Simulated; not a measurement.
# CH₅FGeSSi: geometry optimisation

Aim: relax CH₅FGeSSi at this level.

The runs use an electronic-structure code; RKS PBE0-D4/def2-SVP.

### Step 1. Where the work starts

SMILES `F[SiH]1C[S][GeH2]1`, 10 atoms, charge 0, spin multiplicity 1.

Atoms are counted from 1 here; the program's logs count them from 0.

Bond lengths: F1–Si2 1.646 Å, Si2–C3 1.895 Å, Si2–Ge5 2.372 Å, Si2–H6 1.502 Å, C3–S4 1.866 Å, C3–H7 1.109 Å, C3–H8 1.108 Å, S4–Ge5 2.301 Å, Ge5–H9 1.551 Å, Ge5–H10 1.555 Å. Angles: F1–Si2–C3 116.8°, F1–Si2–Ge5 123.3°, F1–Si2–H6 107.5°, C3–Si2–Ge5 86.7°, C3–Si2–H6 110.7°, Ge5–Si2–H6 110.6°, Si2–C3–S4 96.0°, Si2–C3–H7 115.6°, Si2–C3–H8 115.0°, S4–C3–H7 109.4°, S4–C3–H8 111.1°, H7–C3–H8 109.0°, C3–S4–Ge5 89.5°, Si2–Ge5–S4 73.4°, Si2–Ge5–H9 123.6°, Si2–Ge5–H10 120.6°, S4–Ge5–H9 111.4°, S4–Ge5–H10 111.7° and more.

Coordinates:

| atom | x (Å) | y (Å) | z (Å) |
| --- | --- | --- | --- |
| F1 | -2.5352 | -0.1670 | -0.1582 |
| Si2 | -1.0108 | 0.0344 | 0.4300 |
| C3 | 0.1960 | -1.4060 | 0.1839 |
| S4 | 1.7498 | -0.3802 | 0.3031 |
| Ge5 | 0.6202 | 1.3988 | -0.6202 |
| H6 | -1.1316 | 0.3827 | 1.8857 |
| H7 | 0.1987 | -2.1719 | 0.9857 |
| H8 | 0.1267 | -1.9123 | -0.7997 |
| H9 | 1.1158 | 2.7484 | -0.0376 |
| H10 | 0.7535 | 1.4219 | -2.1698 |

### Step 2. Relaxation

input.yaml

```yaml
crystal:
  periodic: [false, false, false]
  atoms:
    - { symbol: F, position_ang: [-2.535198, -0.166984, -0.158224] }
    - { symbol: Si, position_ang: [-1.010752, 0.034353, 0.429952] }
    - { symbol: C, position_ang: [0.195991, -1.405998, 0.1839] }
    - { symbol: S, position_ang: [1.749813, -0.380203, 0.303068] }
    - { symbol: Ge, position_ang: [0.620225, 1.398756, -0.620227] }
    - { symbol: H, position_ang: [-1.131559, 0.382724, 1.885696] }
    - { symbol: H, position_ang: [0.198693, -2.171925, 0.985681] }
    - { symbol: H, position_ang: [0.126721, -1.912324, -0.799672] }
    - { symbol: H, position_ang: [1.115779, 2.748425, -0.037621] }
    - { symbol: H, position_ang: [0.753487, 1.421877, -2.169754] }
basis:
  gaussian: { orbitals: def2-SVP }
hamiltonian:
  xc: pbe0
  dispersion: d4
output:
  forces: true
relax:
  f_tol: 0.003
  max_steps: 120
```

Started as:

```
> dft run input.yaml --threads 1 --pin off --max-ram 2560MiB --backend cpu --events-out ev --progress --plain --runs-dir out
```

The program printed:

```text
Warning: RAYON_NUM_THREADS=1 ignored (pool sized by the plan → 1); use --threads N
The last accepted step is kept in <dir> (removed where the run ends without a failure and the disk answers)
Engine: dft, aarch64-unknown-linux-gnu
Functional definition: PBE0
  parameter a = 0.25
  parameter kappa = 0.804
  parameter beta = 0.06672455060314922
  exchange = (1 - a)*pbe_x(kappa = kappa, mu = beta*pi^2/3) + a*exact_x
  correlation = pbe_c(beta = beta)
1254 factors; integrals over basis functions are off by at most 4.5e-4 eV
mean field evaluation 1: about -79030.8036 eV, gradient 4.3e1 eV
mean field evaluation 2: about -79027.2742 eV, gradient 5.9e1 eV
mean field evaluation 4: about -79034.5560 eV, gradient 1.9e0 eV
mean field evaluation 8: about -79034.5727 eV, gradient 1.1e-1 eV
mean field evaluation 16: about -79034.5728 eV, gradient 3.7e-5 eV
mean field -79034.57277867 eV, -2904.4669780586 hartree, gradient 3.7e-5 eV, S^2 0.000000; 0 other end points of the search recorded, 0 dependent functions left out
the calculation of the forces begins
reference -79034.57280653 eV, -2904.4669790824 hartree; 41, 41 occupied and 80, 80 virtual orbitals, 1254 factors
relax step   1: F+E_penalty+E_count = -79034.82034853 eV  Δ(F+E_penalty+E_count) = +0.000e0 eV  max|allowed force component| = 4.947e-1 eV/Å  Δτ_max = 0.0000 Å  (27 SCF iters, accepted)
these checks for a lower state are left out or cut short: starts, cluster_reference, orbital_swaps, neighbouring_geometries, increment
1254 factors; integrals over basis functions are off by at most 4.4e-4 eV
mean field -79034.58968158 eV, -2904.4675992290 hartree, gradient 6.9e-6 eV, S^2 0.000000; 0 other end points of the search recorded, 0 dependent functions left out
the calculation of the forces begins
reference -79034.58970936 eV, -2904.4676002498 hartree; 41, 41 occupied and 80, 80 virtual orbitals, 1254 factors
relax step   2: F+E_penalty+E_count = -79034.83830625 eV  Δ(F+E_penalty+E_count) = -1.796e-2 eV  max|allowed force component| = 2.721e-1 eV/Å  Δτ_max = 0.0298 Å  (30 SCF iters, accepted)
these checks for a lower state are left out or cut short: starts, cluster_reference, orbital_swaps, neighbouring_geometries, increment
1254 factors; integrals over basis functions are off by at most 4.4e-4 eV
mean field -79034.59157281 eV, -2904.4676687304 hartree, gradient 6.9e-6 eV, S^2 0.000000; 0 other end points of the search recorded, 0 dependent functions left out
the calculation of the forces begins
reference -79034.59160060 eV, -2904.4676697516 hartree; 41, 41 occupied and 80, 80 virtual orbitals, 1254 factors
relax step   3: F+E_penalty+E_count = -79034.84042322 eV  Δ(F+E_penalty+E_count) = -2.117e-3 eV  max|allowed force component| = 8.616e-2 eV/Å  Δτ_max = 0.0126 Å  (30 SCF iters, accepted)
these checks for a lower state are left out or cut short: starts, cluster_reference, orbital_swaps, neighbouring_geometries, increment
1254 factors; integrals over basis functions are off by at most 4.4e-4 eV
mean field evaluation 32: about -79034.5819 eV, gradient 4.0e-1 eV
mean field -79034.59206836 eV, -2904.4676869418 hartree, gradient 1.9e-5 eV, S^2 0.000000; 0 other end points of the search recorded, 0 dependent functions left out
the calculation of the forces begins
reference -79034.59209614 eV, -2904.4676879627 hartree; 41, 41 occupied and 80, 80 virtual orbitals, 1254 factors
relax step   4: F+E_penalty+E_count = -79034.84096884 eV  Δ(F+E_penalty+E_count) = -5.456e-4 eV  max|allowed force component| = 1.892e-2 eV/Å  Δτ_max = 0.0073 Å  (24 SCF iters, accepted)
these checks for a lower state are left out or cut short: starts, cluster_reference, orbital_swaps, neighbouring_geometries, increment
1254 factors; integrals over basis functions are off by at most 4.4e-4 eV
mean field -79034.59214829 eV, -2904.4676898790 hartree, gradient 3.9e-5 eV, S^2 0.000000; 0 other end points of the search recorded, 0 dependent functions left out
the calculation of the forces begins
reference -79034.59217607 eV, -2904.4676909000 hartree; 41, 41 occupied and 80, 80 virtual orbitals, 1254 factors
relax step   5: F+E_penalty+E_count = -79034.84101323 eV  Δ(F+E_penalty+E_count) = -4.440e-5 eV  max|allowed force component| = 9.039e-3 eV/Å  Δτ_max = 0.0020 Å  (21 SCF iters, accepted)
these checks for a lower state are left out or cut short: starts, cluster_reference, orbital_swaps, neighbouring_geometries, increment
1254 factors; integrals over basis functions are off by at most 4.4e-4 eV
mean field -79034.59220525 eV, -2904.4676919721 hartree, gradient 1.3e-5 eV, S^2 0.000000; 0 other end points of the search recorded, 0 dependent functions left out
the calculation of the forces begins
reference -79034.59223302 eV, -2904.4676929929 hartree; 41, 41 occupied and 80, 80 virtual orbitals, 1254 factors
relax step   6: F+E_penalty+E_count = -79034.84103513 eV  Δ(F+E_penalty+E_count) = -2.190e-5 eV  max|allowed force component| = 1.256e-2 eV/Å  Δτ_max = 0.0075 Å  (24 SCF iters, accepted)
these checks for a lower state are left out or cut short: starts, cluster_reference, orbital_swaps, neighbouring_geometries, increment
1254 factors; integrals over basis functions are off by at most 4.4e-4 eV
mean field -79034.59223913 eV, -2904.4676932173 hartree, gradient 3.2e-5 eV, S^2 0.000000; 0 other end points of the search recorded, 0 dependent functions left out
the calculation of the forces begins
reference -79034.59226691 eV, -2904.4676942381 hartree; 41, 41 occupied and 80, 80 virtual orbitals, 1254 factors
relax step   7: F+E_penalty+E_count = -79034.84105512 eV  Δ(F+E_penalty+E_count) = -1.999e-5 eV  max|allowed force component| = 3.889e-3 eV/Å  Δτ_max = 0.0019 Å  (21 SCF iters, accepted)
these checks for a lower state are left out or cut short: starts, cluster_reference, orbital_swaps, neighbouring_geometries, increment
1254 factors; integrals over basis functions are off by at most 4.4e-4 eV
mean field -79034.59225064 eV, -2904.4676936402 hartree, gradient 4.0e-5 eV, S^2 0.000000; 0 other end points of the search recorded, 0 dependent functions left out
the calculation of the forces begins
reference -79034.59227841 eV, -2904.4676946610 hartree; 41, 41 occupied and 80, 80 virtual orbitals, 1254 factors
relax step   8: F+E_penalty+E_count = -79034.84105956 eV  Δ(F+E_penalty+E_count) = -4.444e-6 eV  max|allowed force component| = 3.092e-3 eV/Å  Δτ_max = 0.0016 Å  (20 SCF iters, accepted)
these checks for a lower state are left out or cut short: starts, cluster_reference, orbital_swaps, neighbouring_geometries, increment
1254 factors; integrals over basis functions are off by at most 4.4e-4 eV
mean field -79034.59225445 eV, -2904.4676937805 hartree, gradient 1.7e-5 eV, S^2 0.000000; 0 other end points of the search recorded, 0 dependent functions left out
the calculation of the forces begins
reference -79034.59228223 eV, -2904.4676948012 hartree; 41, 41 occupied and 80, 80 virtual orbitals, 1254 factors
relax step   9: F+E_penalty+E_count = -79034.84106040 eV  Δ(F+E_penalty+E_count) = -8.371e-7 eV  max|allowed force component| = 8.394e-4 eV/Å  Δτ_max = 0.0007 Å  (19 SCF iters, accepted)
1254 factors; integrals over basis functions are off by at most 4.4e-4 eV
mean field evaluation 64: about -79034.5296 eV, gradient 4.6e0 eV
mean field -79034.59225445 eV, -2904.4676937805 hartree, gradient 1.7e-5 eV, S^2 0.000000; 1 other end points of the search recorded, 0 dependent functions left out
the calculation of the forces begins
reference -79034.59228223 eV, -2904.4676948012 hartree; 41, 41 occupied and 80, 80 virtual orbitals, 1254 factors
Total energy: -79034.84108817 eV, -2904.4768382510 hartree
Atom 0 at    -2.505824    -0.167087    -0.168073 Å, force    -0.000551    -0.000426    -0.000325 eV/Å
Atom 1 at    -1.002446     0.037675     0.427345 Å, force    -0.000128     0.000589     0.000839 eV/Å
Atom 2 at     0.196774    -1.394164     0.186977 Å, force     0.000293    -0.000379    -0.000076 eV/Å
Atom 3 at     1.743169    -0.383577     0.277820 Å, force     0.000224    -0.000215    -0.000186 eV/Å
Atom 4 at     0.623243     1.386882    -0.615361 Å, force     0.000207     0.000032     0.000457 eV/Å
Atom 5 at    -1.136018     0.381565     1.870067 Å, force    -0.000007    -0.000113    -0.000079 eV/Å
Atom 6 at     0.203271    -2.149601     0.987261 Å, force    -0.000103     0.000224    -0.000310 eV/Å
Atom 7 at     0.116418    -1.904011    -0.784812 Å, force    -0.000088     0.000150     0.000248 eV/Å
Atom 8 at     1.105850     2.722513    -0.027092 Å, force    -0.000057     0.000188    -0.000072 eV/Å
Atom 9 at     0.738763     1.418506    -2.151333 Å, force     0.000211    -0.000049    -0.000496 eV/Å
Dipole moment:    -0.036095     0.065469    -0.029179 e Å
```

Wall time 83 s (1 thread of Arm Neoverse V2, shared host); peak memory 0.32 GiB.

Step by step:

| step | energy from step 1 (eV) | largest force component (eV/Å) |
| --- | --- | --- |
| 1 | 0.0000 | 0.4947 |
| 2 | -0.0180 | 0.2721 |
| 3 | -0.0201 | 0.0862 |
| 4 | -0.0206 | 0.0189 |
| 5 | -0.0207 | 0.0090 |
| 6 | -0.0207 | 0.0126 |
| 7 | -0.0207 | 0.0039 |
| 8 | -0.0207 | 0.0031 |
| 9 | -0.0207 | 0.0008 |

Bonds that changed most:

| bond | before (Å) | after (Å) | change (Å) |
| --- | --- | --- | --- |
| S4–Ge5 | 2.301 | 2.277 | -0.023 |
| F1–Si2 | 1.646 | 1.630 | -0.016 |
| C3–S4 | 1.866 | 1.850 | -0.016 |
| Si2–Ge5 | 2.372 | 2.356 | -0.016 |
| Ge5–H10 | 1.555 | 1.541 | -0.015 |
| Ge5–H9 | 1.551 | 1.537 | -0.014 |
| Si2–H6 | 1.502 | 1.489 | -0.013 |
| Si2–C3 | 1.895 | 1.883 | -0.012 |

### Step 3. What came out

```
             quantity      value
        energy gained  0.0207 eV
root mean square move    0.022 Å
        dipole moment     0.39 D
```

In words: Bond lengths: F1–Si2 1.630 Å, Si2–C3 1.883 Å, Si2–Ge5 2.356 Å, Si2–H6 1.489 Å, C3–S4 1.850 Å, C3–H7 1.101 Å, C3–H8 1.100 Å, S4–Ge5 2.277 Å, Ge5–H9 1.537 Å, Ge5–H10 1.541 Å. Angles: F1–Si2–C3 116.4°, F1–Si2–Ge5 123.1°, F1–Si2–H6 107.5°, C3–Si2–Ge5 86.5°, C3–Si2–H6 110.9°, Ge5–Si2–H6 111.0°, Si2–C3–S4 96.4°, Si2–C3–H7 115.6°, Si2–C3–H8 114.7°, S4–C3–H7 109.5°, S4–C3–H8 111.0°, H7–C3–H8 108.9°, C3–S4–Ge5 89.7°, Si2–Ge5–S4 73.8°, Si2–Ge5–H9 123.0°, Si2–Ge5–H10 120.3°, S4–Ge5–H9 111.8°, S4–Ge5–H10 111.7° and more. No frequencies were computed here.
